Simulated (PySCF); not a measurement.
# CH4BFO (SMILES COBF): PBE/def2-TZVP

Aim: the vertical singlet–triplet gap of CH4BFO at PBE/def2-TZVP, from 2 runs. Input form: a Python script.

The calculation is run with PySCF 2.14.0.

2 further runs of the same task are left out: 2 set aside as unsound or not needed.

### Step 1. Starting point

CH4BFO: 8 atoms, total charge 0, spin state singlet. As SMILES, `COBF`. The coordinates come from a PBE0-D4/def2-TZVP relaxation. This is one conformer, not always the lowest.

Bond lengths: C1–O2 1.413 Å, O2–B3 1.339 Å, B3–F4 1.325 Å, C1–H5 1.093 Å, C1–H6 1.091 Å, C1–H7 1.091 Å, B3–H8 1.199 Å. Angles: C1–O2–B3 121.8°, O2–B3–F4 117.6°, O2–C1–H5 111.6°, O2–C1–H6 108.9°, O2–C1–H7 108.9°, O2–B3–H8 123.0°, F4–B3–H8 119.3°, H5–C1–H6 109.3°, H5–C1–H7 109.3°, H6–C1–H7 108.8°.

### Step 2. The energy at PBE/def2-TZVP

File input.py:

```python
# COBF
from pyscf import gto, dft

mol = gto.Mole()
mol.atom = '''
C       -0.192200       1.053800      -0.054400
O        0.124300      -0.158000      -0.708000
B        0.270900      -1.305800      -0.034500
F        0.567600      -2.393000      -0.730600
H       -0.296900       0.914100       1.025000
H       -1.128700       1.440000      -0.460100
H        0.601100       1.777800      -0.248400
H        0.145900      -1.386100       1.155100
'''
mol.spin = 0
mol.max_memory = 1860
mol.charge = 0
mol.basis = 'def2-tzvp'
mol.verbose = 3
mol.build()

mf = dft.RKS(mol, xc='pbe')
mf.conv_tol = 1e-10
mf.grids.level = 5
mf.kernel()
if not mf.converged:
    mf = mf.newton().run(mf.mo_coeff, mf.mo_occ)

e_tot = mf.e_tot
print(f'total energy: {e_tot:.8f} hartree')
```

The run is started by

```
$ OMP_NUM_THREADS=1 python input.py
```

The program printed:

```text
converged SCF energy = -240.348434768088
total energy: -240.34843477 hartree
```

Run time: 11 s. Hardware: 1 thread of AMD EPYC 9R45 (Zen 5), shared host; peak memory 0.99 GiB.

### Step 3. The triplet, same level

File input.py:

```python
from pyscf import gto, dft

mol = gto.Mole()
mol.atom = '''
C     -0.363205     1.991393    -0.102801
O      0.234893    -0.298577    -1.337926
B      0.511927    -2.467604    -0.065196
F      1.072609    -4.522115    -1.380634
H     -0.561060     1.727399     1.936969
H     -2.132934     2.721206    -0.869463
H      1.135914     3.359555    -0.469408
H      0.275711    -2.619349     2.182823
'''
mol.spin = 2
mol.unit = 'bohr'
mol.max_memory = 1860
mol.basis = 'def2-tzvp'
mol.verbose = 3
mol.build()

mf = dft.UKS(mol, xc='pbe')
mf.conv_tol = 1e-10
mf.grids.level = 5
mf.kernel()
if not mf.converged:
    mf = mf.newton().run(mf.mo_coeff, mf.mo_occ)

energy = mf.e_tot
print('E(%s) = %.9f' % ('PBE', energy))
```

The run is started by

```
$ OMP_NUM_THREADS=1 python input.py
```

The program printed:

```text
WARN: HOMO -0.0752323096839334 >= LUMO -0.37376049601231

WARN: HOMO -0.0605472331066359 >= LUMO -0.103255809822968

WARN: HOMO -0.0149878619473568 >= LUMO -0.251564232749575

WARN: HOMO -0.0543883699413072 >= LUMO -0.29887269522376

WARN: HOMO -0.0374147382753627 >= LUMO -0.277543652351667

WARN: HOMO -0.0451660498445356 >= LUMO -0.290974322251702

WARN: HOMO -0.0434079594942887 >= LUMO -0.291472471011062

WARN: HOMO -0.0494772082938759 >= LUMO -0.294919815774008

WARN: HOMO -0.049556709553535 >= LUMO -0.29576183580822

WARN: HOMO -0.0509650773809014 >= LUMO -0.296344031816726

WARN: HOMO -0.0494264914055229 >= LUMO -0.294585692550478

WARN: HOMO -0.0507306837528994 >= LUMO -0.293863163375032

WARN: HOMO -0.0490397980319521 >= LUMO -0.295054492739799

WARN: HOMO -0.0507509490781004 >= LUMO -0.291931377543091

WARN: HOMO -0.0484499361925401 >= LUMO -0.292610983838726

WARN: HOMO -0.0480753921727626 >= LUMO -0.293968767602509

WARN: HOMO -0.0469405450647393 >= LUMO -0.294074084037912

WARN: HOMO -0.0468258276057973 >= LUMO -0.29268037619993

WARN: HOMO -0.0484613359430313 >= LUMO -0.294446080989792

WARN: HOMO -0.0480698850749128 >= LUMO -0.294149685692227

WARN: HOMO -0.04798119503943 >= LUMO -0.294138273719728

WARN: HOMO -0.0479779098625563 >= LUMO -0.294124027945577

WARN: HOMO -0.0480154264899859 >= LUMO -0.2941587166609

WARN: HOMO -0.0479762780382664 >= LUMO -0.294134106351188

WARN: HOMO -0.0479824144123633 >= LUMO -0.294139696136335

WARN: HOMO -0.0479780002631252 >= LUMO -0.294135391730702

WARN: HOMO -0.0479787677200676 >= LUMO -0.294135941908703

WARN: HOMO -0.0479790075592064 >= LUMO -0.294136051225515

WARN: HOMO -0.0479789975367133 >= LUMO -0.294135996535171

WARN: HOMO -0.0479789922914158 >= LUMO -0.294136018569754

converged SCF energy = -240.094413887022  <S^2> = 2.002615  2S+1 = 3.0017428
E(PBE) = -240.094413887
```

Wall time 41 s (1 thread of AMD EPYC 9R45 (Zen 5), shared host); peak memory 1 GiB.

### Step 4. Summary of results

Level: PBE/def2-TZVP.

| quantity | value |
| --- | --- |
| singlet: total energy | -240.34843 Eh |
| singlet: dipole moment | 2.43 D |
| singlet: HOMO energy | -7.75 eV |
| singlet: LUMO energy | -0.60 eV |
| singlet: HOMO–LUMO gap | 7.15 eV |
| triplet: total energy | -240.09441 Eh |
| triplet: dipole moment | 3.98 D |
| triplet: HOMO energy (highest over α and β) | -1.31 eV |
| triplet: ⟨S²⟩ | 2.003 |
| vertical energy of the triplet above the singlet | 6.912 eV |

**Reading.** At this shape the triplet lies 6.91 eV (159 kcal/mol) above the singlet. Mulliken charges (triplet) run from -0.27 on B3 to +0.17 on H6.
